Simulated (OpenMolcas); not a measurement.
# A workflow on C2H5InO (SMILES C[C](=O)[InH2])

Wanted: the energy (HF/ANO-RCC-MB), then the energy (CASSCF(2,2)/ANO-RCC-VDZP), then the energy along one coordinate (CASPT2(2,2)/ANO-RCC-VDZP), then the energy along one coordinate (SC-NEVPT2(2,2)/ANO-RCC-VDZP), then an energy scan (MC-PDFT[tPBE](2,2)/ANO-RCC-VDZP) of C2H5InO. 

Program for the calculation: OpenMolcas 26.06.

**1. The structure to begin with**

The species is C2H5InO (9 atoms), meant as a singlet with charge 0. SMILES: `C[C](=O)[InH2]`. The shape is that of a PBE0-D4/def2-TZVP optimisation.

Bond lengths: C1–C2 1.499 Å, C2–O3 1.209 Å, C2–In4 2.211 Å, C1–H5 1.093 Å, C1–H6 1.095 Å, C1–H7 1.095 Å, In4–H8 1.725 Å, In4–H9 1.725 Å. Some angles: C1–C2–O3 122.1°, C1–C2–In4 127.4°, O3–C2–In4 110.5°, C2–C1–H5 111.2°, C2–C1–H6 109.2°, C2–C1–H7 109.1°, C2–In4–H8 118.8°, C2–In4–H9 118.8°, H5–C1–H6 110.2°, H5–C1–H7 110.2°.

**2. The energy at HF/ANO-RCC-MB (DKH2) (run 1)**

Input file coord.xyz:

```xyz
9

C      0.344400     1.188000    -0.839100
C      0.607000    -0.087100    -0.096200
O      1.705800    -0.590300    -0.051600
In    -0.847800    -1.304800     1.038800
H      1.255300     1.565500    -1.309800
H     -0.427200     1.011100    -1.595100
H     -0.058700     1.931600    -0.144300
H     -1.599800    -2.644700     0.254600
H     -0.978900    -1.069400     2.742600
```

Input file step1.input:

```
&GATEWAY
 Coord=coord.xyz
 Basis=ANO-RCC-MB
 Group=NoSym

&SEWARD

&SCF
 PrOrbitals=0

&LOCALISATION
 Occupied
 Freeze
 Pipek-Mezey

&LOCALISATION
 FileOrb=$Project.LocOrb
 Virtual
 Pipek-Mezey
```

On the command line:

```console
export MOLCAS_MEM=1860
pymolcas step1.input > step1.log
```

What it wrote:

```text
--- Start Module: gateway ---
[...]
--- Stop Module: gateway /rc=_RC_ALL_IS_WELL_ ---
[...]
      Basis functions           47
[...]
       Convergence after  12 Iterations
[...]
::    Total SCF energy                              -6030.4190386901
[...]
      Total spin, S                                     0.0000000000
[...]
      Total electronic charge=   74.000000
      Total            charge=   -0.000000
[...]
      Dipole Moment (debye):
      Origin of the operator (angstrom)=   -0.3785   -0.9088    0.6706
                   X= -2.6353E+00               Y=  1.1877E+00               Z= -9.3003E-02           Total=  2.8920E+00
      Quadrupole Moment (debye*angstrom):
[...]
--- Start Module: localisation ---
[...]
--- Stop Module: localisation /rc=_RC_ALL_IS_WELL_ ---
--- Start Module: localisation ---
[...]
--- Stop Module: localisation /rc=_RC_ALL_IS_WELL_ ---
[...]
```

Wall time 6 s (1 thread of Arm Neoverse V2, shared host); peak memory 0.41 GiB.

**3. The energy at CASSCF(2,2)/ANO-RCC-VDZP (DKH2, RICD fitting) (run 2)**

coord.xyz is that of step 2.

Input file step2.input:

```
&gateway
 coord=coord.xyz
 basis=ANO-RCC-MB
 group=NoSym

&seward

&rasscf
 fileorb=$CurrDir/step1.LocOrb
 alter=2
 1 36 37
 1 38 41
 spin=1
 nactel=2 0 0
 inactive=36
 ras2=2
 orblisting=Nothing
>>> COPY $Project.RunFile RUNFIL1
>>> COPY $Project.RasOrb INPORB

&gateway
 coord=coord.xyz
 basis=ANO-RCC-VDZP
 group=NoSym
 ricd

&seward
>>> COPY $Project.RunFile RUNFIL2

&expbas

&rasscf
 fileorb=$Project.ExpOrb
 spin=1
 nactel=2 0 0
 inactive=36
 ras2=2
 orblisting=Nothing
```

On the command line:

```console
export MOLCAS_MEM=1860
pymolcas step2.input > step2.log
```

What it wrote:

```text
--- Start Module: gateway ---
[...]
--- Stop Module: gateway /rc=_RC_ALL_IS_WELL_ ---
[...]
      Basis functions           47
[...]
      Number of active orbitals                  2
[...]
      Spin quantum number                      0.0
[...]
      Active orbitals                            2
[...]
      Number of CSFs                             3
[...]
      Number of root(s) required                 1
[...]
      Convergence after  9 iterations
[...]
      printout of CI-coefficients larger than  0.05 for root  1
      energy=   -6030.435189
      conf/sym  11     Coeff  Weight
             1  20   0.99118 0.98244
             3  02  -0.13252 0.01756
      Natural orbitals and occupation numbers for root  1
      sym 1:   1.964877   0.035123
      ************************************************************************************************************************
      *                                                    Final results                                                     *
[...]
::    RASSCF root number  1 Total energy:  -6030.43518867
[...]
      Basis functions          110
[...]
--- Start Module: expbas ---
[...]
--- Stop Module: expbas /rc=_RC_ALL_IS_WELL_ ---
--- Start Module: rasscf ---
[...]
      Convergence after 15 iterations
[...]
      Natural orbitals and occupation numbers for root  1
      sym 1:   1.970229   0.029771
      ************************************************************************************************************************
      *                                                    Final results                                                     *
[...]
::    RASSCF root number  1 Total energy:  -6030.68295540
[...]
      Total electronic charge=   74.000000
      Total            charge=   -0.000000
[...]
      Dipole Moment (debye):
      Origin of the operator (angstrom)=   -0.3785   -0.9088    0.6706
                   X= -2.9007E+00               Y=  1.5305E+00               Z= -4.1937E-01           Total=  3.3064E+00
      Quadrupole Moment (debye*angstrom):
[...]
--- Stop Module: rasscf /rc=_RC_ALL_IS_WELL_ ---
[...]
```

Wall time 23 s (1 thread of Arm Neoverse V2, shared host); peak memory 0.41 GiB.

**4. An energy scan at CASPT2(2,2)/ANO-RCC-VDZP (DKH2, RICD fitting, ipea shift 0.25 Eh, pt2 variant SS) (run 3)**

Input file step3.inp:

```
* C2H5InO CASPT2
>>> EXPORT MOLCAS_PRINT=2
>>> COPY $CurrDir/step2.RasOrb $Project.RasOrb
>>> ForEach K in (1, 2, 3, 4, 5, 6, 7, 8, 9)

&gateway
 coord=$CurrDir/point$K.xyz
 basis=ANO-RCC-VDZP
 group=NoSym
 ricd

&seward

&rasscf
 fileorb=$Project.RasOrb
 spin=1
 nactel=2 0 0
 inactive=36
 ras2=2
 orblisting=Nothing

&caspt2
 imaginary=0.2
 frozen=21
>>> EndDo
```

On the command line:

```console
export MOLCAS_MEM=1860
pymolcas step3.inp > step3.log
```

What it wrote (excerpt; [...] marks lines left out):

```text
[...]
      Basis functions          110
[...]
      Number of active orbitals                  2
[...]
      Spin quantum number                      0.0
[...]
      Active orbitals                            2
[...]
      Number of CSFs                             3
[...]
      Number of root(s) required                 1
[...]
      Convergence after 15 iterations
[...]
      Natural orbitals and occupation numbers for root  1
      sym 1:   1.978051   0.021949
      ************************************************************************************************************************
      *                                                    Final results                                                     *
[...]
::    RASSCF root number  1 Total energy:  -6030.67203169
[...]
      E2 (Variational):          -0.8693220446
[...]
::    CASPT2 Root  1     Total energy:  -6031.54135373
[...]
      Convergence after 11 iterations
[...]
      Natural orbitals and occupation numbers for root  1
      sym 1:   1.970232   0.029768
      ************************************************************************************************************************
      *                                                    Final results                                                     *
[...]
      Convergence after 14 iterations
[...]
      Natural orbitals and occupation numbers for root  1
      sym 1:   1.755602   0.244398
      ************************************************************************************************************************
      *                                                    Final results                                                     *
[...]
      Convergence after 13 iterations
[...]
      Natural orbitals and occupation numbers for root  1
      sym 1:   1.540108   0.459892
      ************************************************************************************************************************
      *                                                    Final results                                                     *
[...]
      Convergence after 13 iterations
[...]
::    RASSCF root number  1 Total energy:  -6030.58070909
[...]
::    CASPT2 Root  1     Total energy:  -6031.43901643
[...]
      Convergence after 11 iterations
[...]
::    RASSCF root number  1 Total energy:  -6030.57833351
[...]
      E2 (Variational):          -0.8579313288
[...]
::    CASPT2 Root  1     Total energy:  -6031.43626484
[...]
```

It took 2.7 min on 1 thread of Arm Neoverse V2, shared host; peak memory 0.37 GiB.

The scan, from its lowest point:

```
H8–In4 (Å)  energy (kJ/mol)
     1.553             20.1
     1.725              0.0
     1.898             15.4
     2.156             65.0
     2.501            139.1
     2.933            212.8
     3.450            263.7
     4.140            288.8
     5.175            296.0
```

**5. The energy along one coordinate at SC-NEVPT2(2,2)/ANO-RCC-VDZP (DKH2, RICD fitting, pt2 variant SC-NEVPT2) (run 4)**

Input file step4.inp:

```
>>> COPY $CurrDir/step2.RasOrb $Project.RasOrb
>>> ForEach K in (1, 2, 3, 4, 5, 6, 7, 8, 9)

&gateway
  coord
  $CurrDir/point$K.xyz
  basis
  ANO-RCC-VDZP
  group
  NoSym
  ricd

&seward

&rasscf
  fileorb
  $Project.RasOrb
  spin
  1
  nactel
  2 0 0
  inactive
  36
  ras2
  2
  orblisting
  Nothing

&caspt2
  sc-nevpt2
  frozen
  21
>>> EndDo
```

On the command line:

```console
export MOLCAS_MEM=1860
pymolcas step4.inp > step4.log
```

What it wrote (excerpt; [...] marks lines left out):

```text
[...]
      Basis functions          110
[...]
      Number of active orbitals                  2
[...]
      Spin quantum number                      0.0
[...]
      Active orbitals                            2
[...]
      Number of CSFs                             3
[...]
      Number of root(s) required                 1
[...]
      Convergence after 15 iterations
[...]
      Natural orbitals and occupation numbers for root  1
      sym 1:   1.978051   0.021949
      ************************************************************************************************************************
      *                                                    Final results                                                     *
[...]
::    RASSCF root number  1 Total energy:  -6030.67203169
[...]
      E2 (Variational):          -0.8648982351
[...]
::    SC-NEVPT2 Root  1     Total energy:  -6031.53688998
[...]
      Convergence after 11 iterations
[...]
      Natural orbitals and occupation numbers for root  1
      sym 1:   1.970232   0.029768
      ************************************************************************************************************************
      *                                                    Final results                                                     *
[...]
      Convergence after 14 iterations
[...]
      Natural orbitals and occupation numbers for root  1
      sym 1:   1.755602   0.244398
      ************************************************************************************************************************
      *                                                    Final results                                                     *
[...]
      Convergence after 13 iterations
[...]
      Natural orbitals and occupation numbers for root  1
      sym 1:   1.540108   0.459892
      ************************************************************************************************************************
      *                                                    Final results                                                     *
[...]
      Convergence after 13 iterations
[...]
::    RASSCF root number  1 Total energy:  -6030.58070909
[...]
::    SC-NEVPT2 Root  1     Total energy:  -6031.43830363
[...]
      Convergence after 11 iterations
[...]
::    RASSCF root number  1 Total energy:  -6030.57833351
[...]
      E2 (Variational):          -0.8574957969
[...]
::    SC-NEVPT2 Root  1     Total energy:  -6031.43582930
[...]
```

Wall time 2.6 min (1 thread of Arm Neoverse V2, shared host); peak memory 0.37 GiB.

The scan, from its lowest point:

| H8–In4 (Å) | energy (kJ/mol) |
| --- | --- |
| 1.553 | 21.4 |
| 1.725 | 0.0 |
| 1.898 | 14.4 |
| 2.156 | 62.8 |
| 2.501 | 135.6 |
| 2.933 | 207.8 |
| 3.450 | 256.8 |
| 4.140 | 280.2 |
| 5.175 | 286.7 |

**6. An energy scan at MC-PDFT[tPBE](2,2)/ANO-RCC-VDZP (DKH2, RICD fitting) (run 5)**

Input file step5.input:

```
>>> COPY $CurrDir/step2.RasOrb $Project.RasOrb
>>> ForEach K in (1, 2, 3, 4, 5, 6, 7, 8, 9)

&GATEWAY
  Coord=$CurrDir/point$K.xyz
  Basis=ANO-RCC-VDZP
  Group=NoSym
  RICD

&SEWARD

&RASSCF
  FileOrb=$Project.RasOrb
  Spin=1
  Nactel=2 0 0
  Inactive=36
  Ras2=2
  OrbListing=Nothing

&MCPDFT
  KSDFT=T:PBE
>>> EndDo
```

On the command line:

```console
export MOLCAS_MEM=1860
pymolcas step5.input > step5.log
```

What it wrote (excerpt; [...] marks lines left out):

```text
--- Start Module: gateway ---
[...]
      Basis functions          110
[...]
      Number of active orbitals                  2
[...]
      Spin quantum number                      0.0
[...]
      Active orbitals                            2
[...]
      Number of CSFs                             3
[...]
      Number of root(s) required                 1
[...]
      Convergence after 15 iterations
[...]
      Natural orbitals and occupation numbers for root  1
      sym 1:   1.978051   0.021949
      ************************************************************************************************************************
      *                                                    Final results                                                     *
[...]
::    RASSCF root number  1 Total energy:  -6030.67203169
[...]
::    MCPDFT root number  1 Total energy:  -6033.67708380
[...]
      Convergence after 11 iterations
[...]
      Natural orbitals and occupation numbers for root  1
      sym 1:   1.970232   0.029768
      ************************************************************************************************************************
      *                                                    Final results                                                     *
[...]
      Convergence after 14 iterations
[...]
      Natural orbitals and occupation numbers for root  1
      sym 1:   1.755602   0.244398
      ************************************************************************************************************************
      *                                                    Final results                                                     *
[...]
      Convergence after 13 iterations
[...]
      Natural orbitals and occupation numbers for root  1
      sym 1:   1.540108   0.459892
      ************************************************************************************************************************
      *                                                    Final results                                                     *
[...]
      Convergence after 13 iterations
[...]
::    RASSCF root number  1 Total energy:  -6030.58070909
[...]
::    MCPDFT root number  1 Total energy:  -6033.57302395
[...]
      Convergence after 11 iterations
[...]
::    RASSCF root number  1 Total energy:  -6030.57833351
[...]
      Total electronic charge=   74.000000
      Total            charge=   -0.000000
[...]
::    MCPDFT root number  1 Total energy:  -6033.57121581
[...]
```

It took 2.9 min on 1 thread of Arm Neoverse V2, shared host; peak memory 0.37 GiB.

The scan, from its lowest point:

| H8–In4 (Å) | energy (kJ/mol) |
| --- | --- |
| 1.553 | 22.2 |
| 1.725 | 0.0 |
| 1.898 | 12.5 |
| 2.156 | 58.7 |
| 2.501 | 131.4 |
| 2.933 | 208.8 |
| 3.450 | 267.0 |
| 4.140 | 295.5 |
| 5.175 | 300.2 |

**7. Outcome**

```
                                                         quantity           value
                               run 1, HF/ANO-RCC-MB: total energy  -6030.41904 Eh
                              run 1, HF/ANO-RCC-MB: dipole moment          2.89 D
                                run 1, HF/ANO-RCC-MB: HOMO energy        -9.98 eV
                                run 1, HF/ANO-RCC-MB: LUMO energy         0.27 eV
                              run 1, HF/ANO-RCC-MB: HOMO–LUMO gap        10.24 eV
                    run 2, CASSCF(2,2)/ANO-RCC-VDZP: total energy  -6030.68296 Eh
  run 2, CASSCF(2,2)/ANO-RCC-VDZP: dipole moment (CASSCF density)          3.31 D
       run 3, CASPT2(2,2)/ANO-RCC-VDZP: lowest energy of the scan  -6031.54902 Eh
    run 4, SC-NEVPT2(2,2)/ANO-RCC-VDZP: lowest energy of the scan  -6031.54502 Eh
run 5, MC-PDFT[tPBE](2,2)/ANO-RCC-VDZP: lowest energy of the scan  -6033.68556 Eh
```

Mulliken charges (run 1, HF/ANO-RCC-MB) run from -0.51 on C1 to +0.56 on In4.
